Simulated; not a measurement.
# TlBr3: structure types compared, part 4 of 4

Which of 2 starting structures gives the lowest energy for TlBr3? Each is relaxed alike.

DFT PBE, scalar-relativistic, plane waves, PAW. Earlier steps stand in the parts before.

### 9 Variant: mp_grid.grid [5, 5, 5], xc lda, preconditioner resta, ecutwfc left out

Contents of input.yaml:

```yaml
crystal:
  lattice:
    - [6.1585801898, 0.0, 0.0]
    - [0.0, 6.1585801898, 0.0]
    - [0.0, 0.0, 6.1585801898]
  atoms:
    - { symbol: Tl, position: [0.0, 0.0, 0.0] }
    - { symbol: Tl, position: [0.5, 0.5, 0.5] }
    - { symbol: Br, position: [0.0, 0.5, 0.25] }
    - { symbol: Br, position: [0.0, 0.5, 0.75] }
    - { symbol: Br, position: [0.25, 0.0, 0.5] }
    - { symbol: Br, position: [0.75, 0.0, 0.5] }
    - { symbol: Br, position: [0.5, 0.75, 0.0] }
    - { symbol: Br, position: [0.5, 0.25, 0.0] }
kpoints:
  mp_grid: { grid: [5, 5, 5] }
hamiltonian:
  xc: lda
scf:
  occupations: { method: gaussian, width: 0.1 }
  mixing: { preconditioner: resta }
output:
  forces: true
  eigenvalues: true
  stress: true
```

The run is started by

```sh
$ dft run input.yaml --threads 1 --pin off --max-ram 2560MiB --backend cpu --events-out ev --progress --plain --runs-dir out
```

The program printed (excerpt; [...] marks lines left out):

```text
Warning: RAYON_NUM_THREADS=1 ignored (pool sized by the plan → 1); use --threads N
[...]
Pseudopotentials: kind: paw
Pseudopotential: Tl, paw, valence charge 13, recommended cutoff 420 eV (normal), Tl.paw
Pseudopotential: Br, paw, valence charge 7, recommended cutoff 420 eV (normal), Br.paw
Functional definition: SPW92
[...]
Crystal: 8 atoms, lattice volume = 233.583 Å³
Basis set: ecut = 420 eV, 4553 PW (Γ)
[...]
  atom   5  Br    -0.00000000     0.00000000     0.00000000
  atom   6  Br    -0.00000000    -0.00000000     0.00000000
  atom   7  Br     0.00000000    -0.00000000     0.00000000
  atom   8  Br    -0.00000000     0.00000000     0.00000000
[...]
--- Stress (GPa, compression-positive) ---
       -4.185428       0.000000       0.000000
        0.000000      -4.185428       0.000000
        0.000000       0.000000      -4.185428
  P = ⅓ Tr σ = -4.1854 GPa (-41.854 kbar)
--- Band table (eV; the first three rows and the last of 10) ---
[...]
```

Wall time 1.6 s (1 thread of AMD EPYC 9R45 (Zen 5), shared host); peak memory 0.47 GiB.

```csv
run,ending,energy change,pressure (GPa),gap (eV),force (eV/Å),cycles,time
step 8,converged,-,0.0,0.00,0.00,-,7.4 s
variant,converged,not comparable,-4.2,0.00,0.00,6,1.6 s
```

A change of functional puts the total energy on another scale; the pressure goes from 0.0 to -4.2 GPa. The k-point mesh changed too.

### 10 Results

This closing draws on all 4 parts.

Formation energies count from the elements, computed with the same settings in runs not shown here.

Rows marked E are candidates relaxed earlier by the same steps.

| candidate | start | space group at the end | atoms | volume (Å³/atom) | energy above the lowest (meV/atom) | gap on the mesh (eV) | formation energy (eV/atom) |
| --- | --- | --- | --- | --- | --- | --- | --- |
| B | A15 type (Pm-3n, No. 223) | Pm-3n | 8 | 29.20 | 0.0 | 0.00 | -0.232 |
| A | anti-Li3N type (P6/mmm, No. 191) | P6/mmm | 4 | 37.15 | 30.4 | 0.00 | -0.202 |
| E2 | BiF3 (D0_3) type (Fm-3m, No. 225) | Fm-3m | 4 | 30.23 | 161.5 | 0.00 | -0.071 |
| E1 | Cu3Au (L1_2) type (Pm-3m, No. 221) | Pm-3m | 4 | 31.53 | 185.2 | 0.00 | -0.047 |

What this shows: The lowest is B, in Pm-3n; A follows 30 meV/atom higher. The ranking holds among these candidates alone. With -0.23 eV/atom the lowest lies under the elements, which doesn't yet make it stable against other compounds of them. Spin-orbit coupling is left out for Tl.
